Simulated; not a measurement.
# Cs started on a Ca site and Ca started on a Cs site in perovskite CsCaF3, 40 atoms, charge 0

How does the host give way around this defect, and what happens to the levels at the gap? The levels of theory are PBEsol, HSE06 and r²SCAN.

Program: an electronic-structure code, PAW, plane waves. These are calculated values, not measurements.

**1. The system as built**

40 atoms (8 Ca, 8 Cs, 24 F); a = 8.989 Å, b = 8.989 Å, c = 8.989 Å, α = 90.00°, β = 90.00°, γ = 90.00°. All atoms were shaken off their sites by about 0.02 Å along each axis. Defect site 1: (0.250, 0.250, 0.250). Defect site 2: (0.000, 0.000, 0.000).

Steps to follow: (2) PBEsol relaxation at the single k point (¼, ¼, ¼), on 8 threads of Intel Xeon 6975P-C; (3) HSE06 single point at the single k point (¼, ¼, ¼), on 8 threads of Intel Xeon 6975P-C; (4) r²SCAN single point at the single k point (¼, ¼, ¼), on 8 threads of Intel Xeon 6975P-C.

**2. Relaxation of the positions (PBEsol)**

Contents of in.yaml:

```yaml
crystal:
  lattice:
    - [8.988828, 0.000000, 0.000000]
    - [0.000000, 8.988828, 0.000000]
    - [0.000000, 0.000000, 8.988828]
  atoms:
    - { symbol: Ca, position: [0.994711, 0.996534, 0.000303] }
    - { symbol: Ca, position: [0.250712, 0.249859, 0.749907] }
    - { symbol: Ca, position: [0.246655, 0.751844, 0.249200] }
    - { symbol: Ca, position: [0.252690, 0.747540, 0.748170] }
    - { symbol: Ca, position: [0.749004, 0.250774, 0.252071] }
    - { symbol: Ca, position: [0.753066, 0.249811, 0.746396] }
    - { symbol: Ca, position: [0.747883, 0.746460, 0.250980] }
    - { symbol: Ca, position: [0.753577, 0.751987, 0.749871] }
    - { symbol: Cs, position: [0.998894, 0.997481, 0.500344] }
    - { symbol: Cs, position: [0.997707, 0.500448, 0.001696] }
    - { symbol: Cs, position: [0.001987, 0.497969, 0.500110] }
    - { symbol: Cs, position: [0.499707, 0.996311, 0.000103] }
    - { symbol: Cs, position: [0.503019, 0.997562, 0.500026] }
    - { symbol: Cs, position: [0.498348, 0.501044, 0.996110] }
    - { symbol: Cs, position: [0.502969, 0.498881, 0.503079] }
    - { symbol: Cs, position: [0.252198, 0.251428, 0.247792] }
    - { symbol: F, position: [0.245521, 0.249172, 0.997366] }
    - { symbol: F, position: [0.252320, 0.247976, 0.500156] }
    - { symbol: F, position: [0.247969, 0.747721, 0.995729] }
    - { symbol: F, position: [0.251621, 0.749245, 0.499522] }
    - { symbol: F, position: [0.748423, 0.251837, 0.998545] }
    - { symbol: F, position: [0.752534, 0.250236, 0.499043] }
    - { symbol: F, position: [0.744389, 0.747703, 0.996482] }
    - { symbol: F, position: [0.749981, 0.745949, 0.500317] }
    - { symbol: F, position: [0.998287, 0.253796, 0.254904] }
    - { symbol: F, position: [0.002196, 0.249727, 0.749549] }
    - { symbol: F, position: [0.999259, 0.749050, 0.248763] }
    - { symbol: F, position: [0.001302, 0.746299, 0.747340] }
    - { symbol: F, position: [0.501042, 0.247597, 0.251151] }
    - { symbol: F, position: [0.501240, 0.247998, 0.750795] }
    - { symbol: F, position: [0.500749, 0.750547, 0.254356] }
    - { symbol: F, position: [0.500318, 0.745463, 0.752376] }
    - { symbol: F, position: [0.250557, 0.996998, 0.248644] }
    - { symbol: F, position: [0.250087, 0.999723, 0.747524] }
    - { symbol: F, position: [0.254003, 0.499178, 0.251193] }
    - { symbol: F, position: [0.248570, 0.500688, 0.748832] }
    - { symbol: F, position: [0.748590, 0.998408, 0.249210] }
    - { symbol: F, position: [0.747074, 0.999275, 0.747988] }
    - { symbol: F, position: [0.748773, 0.499791, 0.245041] }
    - { symbol: F, position: [0.748544, 0.500829, 0.748827] }
  symmetry: { detect: false }
kpoints:
  mp_grid: { grid: [1, 1, 1], shift: [0.25, 0.25, 0.25] }
hamiltonian:
  xc: pbesol
scf:
  occupations: { method: fermi_dirac, width: 0.01 }
relax:
  f_tol: 0.03
  max_steps: 80
  escape_saddle: false
  adjacent_minimum: "off"
output:
  forces: true
  eigenvalues: true
  populations: true
```

The run is started by

```sh
$ dft run in.yaml --threads 8 --pin off --max-ram 13300MiB --runs-dir r --events-out ev --progress --plain
```

Standard output:

```text
Pseudopotentials: kind: paw
Functional definition: PBEsol
  exchange = pbesol_x
  correlation = pbesol_c
Crystal: 40 atoms, lattice volume = 726.289 Å³
Basis set: ecut = 420 eV, 14147 PW (Γ), exchange–correlation on 128×128×128 points (8 copies of the dense FFT grid, shifted against one another)
Bands: 200, of which v1, the nominal top of the filled ones, is band 160 counted from 1 (159 counted from 0)
Symmetry: 1 space group operations
k-points: 1
Non-local potential: Ca, projectors of the file, l = 0: 3, l = 1: 2, l = 2: 2
Non-local potential: Cs, projectors of the file, l = 0: 3, l = 1: 2, l = 2: 2, l = 3: 2
Non-local potential: F, projectors of the file, l = 0: 2, l = 1: 2, l = 2: 1
PAW form: soft (Blöchl's): semilocal exchange-correlation on the pseudo side does not see the compensation charge
PAW frozen core: Ca, regenerated for the run's functional, and the local potential with it (the file was generated under x = pbe(κ = 0.804, μ = 0.2195149727645171), c = pbe(β = 0.06672455060314922))
PAW frozen core: Cs, regenerated for the run's functional, and the local potential with it (the file was generated under x = pbe(κ = 0.804, μ = 0.2195149727645171), c = pbe(β = 0.06672455060314922))
PAW frozen core: F, regenerated for the run's functional, and the local potential with it (the file was generated under x = pbe(κ = 0.804, μ = 0.2195149727645171), c = pbe(β = 0.06672455060314922))
PAW one-centre angular grid: Ca, 110 points (default); XC on 64 Gauss nodes
PAW one-centre angular grid: Cs, 194 points (default); XC on 64 Gauss nodes
PAW one-centre angular grid: F, 110 points (default); XC on 64 Gauss nodes
Initial density: superposition of atomic densities (neutral atoms: chi_scale 0, normalization atom), corrected by the library's trained network
Initial wavefunctions: pseudopotential atomic-orbital guess
Functional: x = pbesol(κ = 0.804, μ = 0.12345679012345678), c = pbesol(β = 0.046)
SCF iter   1: F=—  HF=-78308.819211 eV  |F-HF|=—  |Δ(HF+E_count)|=         —  Δρ=1.21e-2  dr2=7.78e-1  ethr=1.77e-3  ⟨swp⟩=10.0  Hψ=1031  notcnv=0
preconditioner: auto → Resta (q_TF=auto, 2.380 Å⁻¹)  ε∞=3.3  [insulator: Δε(μ)=1.831 eV  Ē_g=15.601 eV  σ=0.010 eV  W_gap=1.00  n_scr=170 (ndim 8)  ℏωp=23.8 eV  f_vac=0.030  D(μ)=0.00/eV (n_scr^D=0)  ε∞_Penn≈3.3]
SCF iter   2: F=—  HF=-78308.608373 eV  |F-HF|=—  |Δ(HF+E_count)|=   2.11e-1  Δρ=3.23e-3  dr2=6.15e-2  ethr=2.43e-4  ⟨swp⟩=2.0  Hψ=382  notcnv=0  defer=34
SCF iter   3: F=—  HF=-78308.594614 eV  |F-HF|=—  |Δ(HF+E_count)|=   1.38e-2  Δρ=1.19e-3  dr2=1.69e-2  ethr=1.92e-5  ⟨swp⟩=2.0  Hψ=247  notcnv=0  defer=34
SCF iter   4: F=—  HF=-78308.587772 eV  |F-HF|=—  |Δ(HF+E_count)|=   6.84e-3  Δρ=4.03e-4  dr2=2.07e-3  ethr=5.27e-6  ⟨swp⟩=2.0  Hψ=269  notcnv=0  defer=34
SCF iter   5: F=—  HF=-78308.587464 eV  |F-HF|=—  |Δ(HF+E_count)|=   3.08e-4  Δρ=1.77e-4  dr2=1.80e-4  ethr=6.46e-7  ⟨swp⟩=2.0  Hψ=324  notcnv=0  defer=34
SCF iter   6: F=-78308.587438 eV  HF=-78308.587444 eV  |F-HF|=6.16e-6  |Δ(HF+E_count)|=   1.96e-5  Δρ=5.96e-5  dr2=2.00e-5  ethr=7.03e-9  ⟨swp⟩=10.0  Hψ=1328  notcnv=0
SCF 1 converged in 6 iterations: F = -78308.587438 eV  dr2 = 2.00e-5
relax step   1: F+E_penalty+E_count = -78308.58743822 eV  Δ(F+E_penalty+E_count) = +0.000e0 eV  max|allowed force component| = 5.198e0 eV/Å  Δτ_max = 0.0000 Å  (6 SCF iters, dr2 threshold 2.25e-5 eV, accepted)
Initial density: handed on by an earlier stage of this run
Initial wavefunctions: those handed on with the density
iter 1 solved again at ethr=2.40e-4 eV; its pass at ethr=3.10e-3 eV (dr2=7.68e-1 eV) is discarded
SCF iter   1: F=—  HF=-78312.514055 eV  |F-HF|=—  |Δ(HF+E_count)|=         —  Δρ=1.42e-2  dr2=7.78e-1  ethr=2.40e-4  ⟨swp⟩=1.0  Hψ=748  notcnv=0  defer=33
preconditioner: auto → Resta (q_TF=auto, 2.380 Å⁻¹)  ε∞=3.2  [insulator: Δε(μ)=3.836 eV  Ē_g=16.139 eV  σ=0.010 eV  W_gap=1.00  n_scr=170 (ndim 8)  ℏωp=24.0 eV  f_vac=0.029  D(μ)=0.00/eV (n_scr^D=0)  ε∞_Penn≈3.2]
SCF iter   2: F=—  HF=-78312.261908 eV  |F-HF|=—  |Δ(HF+E_count)|=   2.52e-1  Δρ=6.16e-3  dr2=1.37e-1  ethr=2.40e-4  ⟨swp⟩=2.0  Hψ=300  notcnv=0  defer=33
SCF iter   3: F=—  HF=-78312.223346 eV  |F-HF|=—  |Δ(HF+E_count)|=   3.86e-2  Δρ=1.24e-3  dr2=5.05e-3  ethr=4.29e-5  ⟨swp⟩=3.0  Hψ=315  notcnv=0  defer=34
SCF iter   4: F=—  HF=-78312.221690 eV  |F-HF|=—  |Δ(HF+E_count)|=   1.66e-3  Δρ=6.12e-4  dr2=1.47e-3  ethr=1.58e-6  ⟨swp⟩=2.0  Hψ=376  notcnv=0  defer=34
SCF iter   5: F=—  HF=-78312.221476 eV  |F-HF|=—  |Δ(HF+E_count)|=   2.14e-4  Δρ=2.10e-4  dr2=2.00e-4  ethr=4.61e-7  ⟨swp⟩=2.0  Hψ=311  notcnv=0  defer=34
SCF iter   6: F=-78312.221450 eV  HF=-78312.221456 eV  |F-HF|=5.48e-6  |Δ(HF+E_count)|=   2.03e-5  Δρ=5.30e-5  dr2=1.97e-5  ethr=3.13e-8  ⟨swp⟩=12.0  Hψ=1063  notcnv=0
SCF 2 converged in 6 iterations: F = -78312.221450 eV  dr2 = 1.97e-5
relax step   2: F+E_penalty+E_count = -78312.22145006 eV  Δ(F+E_penalty+E_count) = -3.634e0 eV  max|allowed force component| = 8.387e-1 eV/Å  Δτ_max = 0.1949 Å  (6 SCF iters, dr2 threshold 1.00e-4 eV, accepted)
iter 1 solved again at ethr=3.71e-4 eV; its pass at ethr=3.10e-3 eV (dr2=1.19e0 eV) is discarded
SCF iter   1: F=—  HF=-78313.714381 eV  |F-HF|=—  |Δ(HF+E_count)|=         —  Δρ=1.73e-2  dr2=1.20e0  ethr=3.71e-4  ⟨swp⟩=1.0  Hψ=812  notcnv=0  defer=31
preconditioner: auto → Resta (q_TF=auto, 2.380 Å⁻¹)  ε∞=3.2  [insulator: Δε(μ)=5.270 eV  Ē_g=16.260 eV  σ=0.010 eV  W_gap=1.00  n_scr=170 (ndim 8)  ℏωp=24.0 eV  f_vac=0.028  D(μ)=0.00/eV (n_scr^D=0)  ε∞_Penn≈3.2]
SCF iter   2: F=—  HF=-78313.341497 eV  |F-HF|=—  |Δ(HF+E_count)|=   3.73e-1  Δρ=7.82e-3  dr2=2.14e-1  ethr=3.71e-4  ⟨swp⟩=2.0  Hψ=247  notcnv=0  defer=31
[... from here the SCF cycle lines were not kept, up to the last twenty ...]
relax step   3: F+E_penalty+E_count = -78313.27546950 eV  Δ(F+E_penalty+E_count) = -1.054e0 eV  max|allowed force component| = 6.077e-1 eV/Å  Δτ_max = 0.1966 Å  (6 SCF iters, dr2 threshold 4.40e-5 eV, accepted)
[... from here on, the SCF cycles and remarks between the steps are left out ...]
relax step   4: F+E_penalty+E_count = -78313.90037851 eV  Δ(F+E_penalty+E_count) = -6.249e-1 eV  max|allowed force component| = 6.200e-1 eV/Å  Δτ_max = 0.2000 Å  (6 SCF iters, dr2 threshold 2.31e-5 eV, accepted)
relax step   5: F+E_penalty+E_count = -78314.55737242 eV  Δ(F+E_penalty+E_count) = -6.570e-1 eV  max|allowed force component| = 4.110e-1 eV/Å  Δτ_max = 0.1927 Å  (6 SCF iters, dr2 threshold 1.00e-4 eV, accepted)
relax step   6: F+E_penalty+E_count = -78315.00913759 eV  Δ(F+E_penalty+E_count) = -4.518e-1 eV  max|allowed force component| = 2.997e-1 eV/Å  Δτ_max = 0.2000 Å  (6 SCF iters, dr2 threshold 7.43e-5 eV, accepted)
relax step   7: F+E_penalty+E_count = -78315.40610412 eV  Δ(F+E_penalty+E_count) = -3.970e-1 eV  max|allowed force component| = 3.887e-1 eV/Å  Δτ_max = 0.1938 Å  (6 SCF iters, dr2 threshold 3.95e-5 eV, accepted)
relax step   8: F+E_penalty+E_count = -78315.64029847 eV  Δ(F+E_penalty+E_count) = -2.342e-1 eV  max|allowed force component| = 4.052e-1 eV/Å  Δτ_max = 0.2000 Å  (6 SCF iters, dr2 threshold 8.03e-5 eV, accepted)
relax step   9: F+E_penalty+E_count = -78315.81147719 eV  Δ(F+E_penalty+E_count) = -1.712e-1 eV  max|allowed force component| = 2.533e-1 eV/Å  Δτ_max = 0.1950 Å  (6 SCF iters, dr2 threshold 1.00e-4 eV, accepted)
relax step  10: F+E_penalty+E_count = -78315.90921204 eV  Δ(F+E_penalty+E_count) = -9.773e-2 eV  max|allowed force component| = 9.921e-2 eV/Å  Δτ_max = 0.2000 Å  (6 SCF iters, dr2 threshold 2.51e-5 eV, accepted)
relax step  11: F+E_penalty+E_count = -78315.94839580 eV  Δ(F+E_penalty+E_count) = -3.918e-2 eV  max|allowed force component| = 5.278e-2 eV/Å  Δτ_max = 0.2000 Å  (8 SCF iters, dr2 threshold 1.51e-6 eV, accepted)
relax step  12: F+E_penalty+E_count = -78315.95769044 eV  Δ(F+E_penalty+E_count) = -9.295e-3 eV  max|allowed force component| = 1.099e-1 eV/Å  Δτ_max = 0.1967 Å  (8 SCF iters, accepted)
relax step  13: F+E_penalty+E_count = -78315.96869937 eV  Δ(F+E_penalty+E_count) = -1.101e-2 eV  max|allowed force component| = 3.089e-2 eV/Å  Δτ_max = 0.0707 Å  (6 SCF iters, dr2 threshold 3.42e-6 eV, accepted)
SCF iter   1: F=—  HF=-78315.975503 eV  |F-HF|=—  |Δ(HF+E_count)|=         —  Δρ=1.92e-3  dr2=1.73e-2  ethr=5.02e-5  ⟨swp⟩=4.0  Hψ=380  notcnv=0  defer=36
preconditioner: auto → Resta (q_TF=auto, 2.380 Å⁻¹)  ε∞=3.1  [insulator: Δε(μ)=6.607 eV  Ē_g=16.563 eV  σ=0.010 eV  W_gap=1.00  n_scr=170 (ndim 8)  ℏωp=24.0 eV  f_vac=0.054  D(μ)=0.00/eV (n_scr^D=0)  ε∞_Penn≈3.1]
SCF iter   2: F=—  HF=-78315.970108 eV  |F-HF|=—  |Δ(HF+E_count)|=   5.39e-3  Δρ=8.68e-4  dr2=3.41e-3  ethr=5.39e-6  ⟨swp⟩=2.0  Hψ=309  notcnv=0  defer=36
SCF iter   3: F=—  HF=-78315.969043 eV  |F-HF|=—  |Δ(HF+E_count)|=   1.07e-3  Δρ=2.08e-4  dr2=1.81e-4  ethr=1.07e-6  ⟨swp⟩=2.0  Hψ=301  notcnv=0  defer=36
SCF iter   4: F=—  HF=-78315.969023 eV  |F-HF|=—  |Δ(HF+E_count)|=   1.96e-5  Δρ=7.94e-5  dr2=2.67e-5  ethr=5.66e-8  ⟨swp⟩=2.0  Hψ=315  notcnv=0  defer=36
SCF iter   5: F=—  HF=-78315.970073 eV  |F-HF|=—  |Δ(HF+E_count)|=   1.05e-3  Δρ=2.30e-5  dr2=3.35e-6  ethr=8.34e-9  ⟨swp⟩=2.0  Hψ=323  notcnv=0  defer=36
SCF iter   6: F=—  HF=-78315.970074 eV  |F-HF|=—  |Δ(HF+E_count)|=   1.37e-6  Δρ=6.48e-6  dr2=3.07e-7  ethr=1.05e-9  ⟨swp⟩=2.0  Hψ=285  notcnv=0  defer=36
SCF iter   7: F=—  HF=-78315.970074 eV  |F-HF|=—  |Δ(HF+E_count)|=   1.51e-7  Δρ=4.90e-6  dr2=1.01e-7  ethr=3.13e-11  ⟨swp⟩=11.0  Hψ=983  notcnv=0
SCF iter   8: F=-78315.970074 eV  HF=-78315.970074 eV  |F-HF|=7.70e-9  |Δ(HF+E_count)|=   1.15e-8  Δρ=1.03e-6  dr2=4.32e-9  ethr=3.13e-11  ⟨swp⟩=4.0  Hψ=585  notcnv=0
SCF 14 converged in 8 iterations: F = -78315.970074 eV  dr2 = 4.32e-9
relax step  14: F+E_penalty+E_count = -78315.97007424 eV  Δ(F+E_penalty+E_count) = -1.375e-3 eV  max|allowed force component| = 7.463e-3 eV/Å  Δτ_max = 0.0328 Å  (8 SCF iters, accepted)
SCF converged after 8 iterations
Free energy (F): -78315.970074 eV
Harris-Foulkes:  -78315.970074 eV  (|F-HF|=7.70e-9)
Internal energy: -78315.970074 eV  (E = F + TS)
E sigma→0 (E₀):  -78315.970074 eV
Fermi energy:    6.822284 eV
--- Per-component energies (eV) ---
  E_band       = -1966.574182
  E_kinetic    = 8350.866275
  E_local      = -23525.991767  (includes V_loc(G=0)·N_el)
  E_nonlocal   = 2536.948446
  E_hartree    = 8893.325277
  E_xc         = -4384.259357
  E_vxc        = -4843.689453  (∫ρ·V_xc dr)
  E_paw        = -51209.993985  (= ΣΔE_a)
  E_vpaw       = -2271.406677  (= ΣTr[D̂ρ^β])
  E_aug_tail   = 0.048800  (compensation charges beyond the density's cutoff)
  E_ewald      = -18980.036022
  E_core_change = 3.122258  (= ΣΔE_core)
  E_smearing   = -0.000000  (= −TS)
  E_closure    = 0.000000  (closes the sum)
  Σ components = -78315.970074   (vs F -78315.970074, Δ=0.00e0)
--- Forces (eV/Å), atoms counted from 1 ---
  atom   1  Ca     0.00106389     0.00146450    -0.00508529
  atom   2  Ca    -0.00075192     0.00187882    -0.00153271
  atom   3  Ca     0.00471739    -0.00235237     0.00302588
  atom   4  Ca     0.00417764    -0.00225867    -0.00262631
  atom   5  Ca    -0.00516225     0.00369491    -0.00036772
  atom   6  Ca     0.00292523    -0.00097253    -0.00165158
  atom   7  Ca    -0.00464792    -0.00034529    -0.00165352
  atom   8  Ca    -0.00310389    -0.00036869    -0.00003817
  atom   9  Cs     0.00179092     0.00235450     0.00197121
  atom  10  Cs     0.00134474    -0.00087578    -0.00149951
  atom  11  Cs    -0.00138245    -0.00165799     0.00542374
  atom  12  Cs     0.00029980     0.00043234    -0.00387787
  atom  13  Cs    -0.00078009     0.00262688     0.00140330
  atom  14  Cs     0.00003060     0.00009791    -0.00347799
  atom  15  Cs    -0.00094518     0.00051170     0.00131408
  atom  16  Cs    -0.00232880     0.00006610     0.00746353
  atom  17  F     -0.00258939    -0.00396175     0.00397387
  atom  18  F      0.00046017    -0.00033384    -0.00095312
  atom  19  F     -0.00269360     0.00099897     0.00209776
  atom  20  F     -0.00007082    -0.00044081    -0.00401365
  atom  21  F      0.00219411    -0.00137445     0.00391674
  atom  22  F      0.00030758    -0.00180912    -0.00157325
  atom  23  F      0.00070569     0.00041478     0.00141685
  atom  24  F      0.00130762     0.00082814     0.00006323
  atom  25  F      0.00209937    -0.00044917     0.00255694
  atom  26  F     -0.00121371    -0.00104238     0.00058780
  atom  27  F      0.00037602     0.00203593     0.00037096
  atom  28  F     -0.00172718     0.00086426    -0.00032281
  atom  29  F      0.00423747     0.00152346    -0.00222982
  atom  30  F      0.00142711    -0.00168012     0.00133439
  atom  31  F     -0.00198777    -0.00078618    -0.00046584
  atom  32  F      0.00125278     0.00046368     0.00128884
  atom  33  F     -0.00026076    -0.00163624    -0.00219884
  atom  34  F     -0.00031526    -0.00192420     0.00112538
  atom  35  F     -0.00277886     0.00093527    -0.00364781
  atom  36  F      0.00061520     0.00004884    -0.00072082
  atom  37  F     -0.00064042    -0.00013770    -0.00243022
  atom  38  F     -0.00180185     0.00124555     0.00011532
  atom  39  F      0.00336957    -0.00026869     0.00010331
  atom  40  F      0.00048600     0.00219699     0.00081756
  max |Σ_I F_I| component: 7.59e-6 eV/Å
--- Band table (eV) ---
  k-point 0: bands = [... 148 lower levels ..., "2.6418", "2.6573", "2.6752", "2.7304", "2.7811", "2.8551", "2.9171", "2.9343", "2.9671", "2.9964", "3.1492", "3.5206", "10.1240", "10.5237", "10.7256", "10.9666", "11.0941", "11.1536", "11.2199", "11.2889", "11.3271", "11.4008", "11.4297", "11.4824", ... 28 higher levels ...]
--- Relaxed structure (14 steps of the walk, 14 accepted, 0 SCFs on fresh bases) ---
  F+E_penalty+E_count = -78315.97007424 eV   max|allowed force component| = 7.463e-3 eV/Å
  atoms:
    - { symbol: Ca, position: [0.9960820091414232, 1.0384381551043176, 0.10032666686352484] }
    - { symbol: Ca, position: [0.24749865094906004, 0.24077540682017906, 0.757187997755018] }
    - { symbol: Ca, position: [0.24620717470422432, 0.7631756524618082, 0.2432827584654055] }
[... 12 atoms left out ...]
    - { symbol: Cs, position: [0.2801735300002429, 0.29555520358635756, 0.22273287930767632] }
    - { symbol: F, position: [0.15564026717689092, 0.17144233752755236, 0.9733200454520436] }
    - { symbol: F, position: [0.2821680037802384, 0.25771637107286766, 0.5221993683928663] }
[... 6 atoms left out ...]
    - { symbol: F, position: [0.9914952448474499, 0.2218771074933714, 0.2688601021978398] }
    - { symbol: F, position: [-0.0023553437089290654, 0.2553744071059034, 0.7203350970051526] }
[... 6 atoms left out ...]
    - { symbol: F, position: [0.2056447872159403, 0.9986599496223392, 0.23684132399534544] }
[... 7 atoms left out; the next input holds them all, rounded ...]
--- Löwdin populations: 40 sites ---
  site symbol       q [e]
     0     Ca      8.2408
     1     Ca      8.2559
     2     Ca      8.2520
     3     Ca      8.2608
     4     Ca      8.2504
     5     Ca      8.2583
     6     Ca      8.2546
     7     Ca      8.2619
     8     Cs      8.1035
     9     Cs      8.1055
    10     Cs      8.1072
    11     Cs      8.1032
    12     Cs      8.1098
    13     Cs      8.1015
    14     Cs      8.1075
    15     Cs      8.0969
    16      F      7.7667
    17      F      7.7692
    18      F      7.7668
    19      F      7.7669
    20      F      7.7609
    21      F      7.7653
    22      F      7.7668
    23      F      7.7669
    24      F      7.7581
    25      F      7.7669
    26      F      7.7582
    27      F      7.7688
    28      F      7.7731
    29      F      7.7675
    30      F      7.7662
    31      F      7.7673
    32      F      7.7598
    33      F      7.7676
    34      F      7.7741
    35      F      7.7668
    36      F      7.7592
    37      F      7.7673
    38      F      7.7665
    39      F      7.7678
  spilling = 0.008579 (of n_electrons = 320.000000)
```

Run time: 28 s. Hardware: 8 threads of Intel Xeon 6975P-C, shared host; peak memory 1.3 GiB.

The walk:

```tsv
accepted step	energy change (eV)	largest force component (eV/Å)	SCF cycles
1	0.000	5.198	6
2	-3.634	0.839	6
3	-4.688	0.608	6
4	-5.313	0.620	6
5	-5.970	0.411	6
6	-6.422	0.300	6
7	-6.819	0.389	6
8	-7.053	0.405	6
9	-7.224	0.253	6
10	-7.322	0.099	6
11	-7.361	0.053	8
12	-7.370	0.110	8
13	-7.381	0.031	6
14	-7.383	0.007	8
```

Largest shifts, less the median shift:

```tsv
atom	shift (Å)	dx	dy	dz
F17	1.090	-0.809	-0.705	-0.190
F35	1.062	-0.953	0.462	0.077
Ca1	0.997	0.011	0.370	0.925
F29	0.758	0.346	-0.654	-0.166
F27	0.747	-0.057	0.439	-0.601
F21	0.679	0.543	-0.391	0.114
Cs16	0.504	0.250	0.390	-0.199
F30	0.436	0.008	0.051	0.433
```

The shell about the placed atom Cs16 (Å):

```tsv
atom	before (Å)	after (Å)	own shift (Å)
F29	2.237	2.571	0.760
F35	2.227	2.605	1.062
F25	2.283	2.710	0.319
F18	2.269	2.713	0.345
F17	2.252	2.743	1.090
F33	2.287	2.754	0.418
Cs14	3.879	3.614	0.246
Ca1	3.944	3.616	0.975
```

At the single k point (¼, ¼, ¼) the filled levels end at 3.521 eV and the empty ones begin at 10.124 eV, a spacing of 6.60 eV.

[end of part 1 of 3]
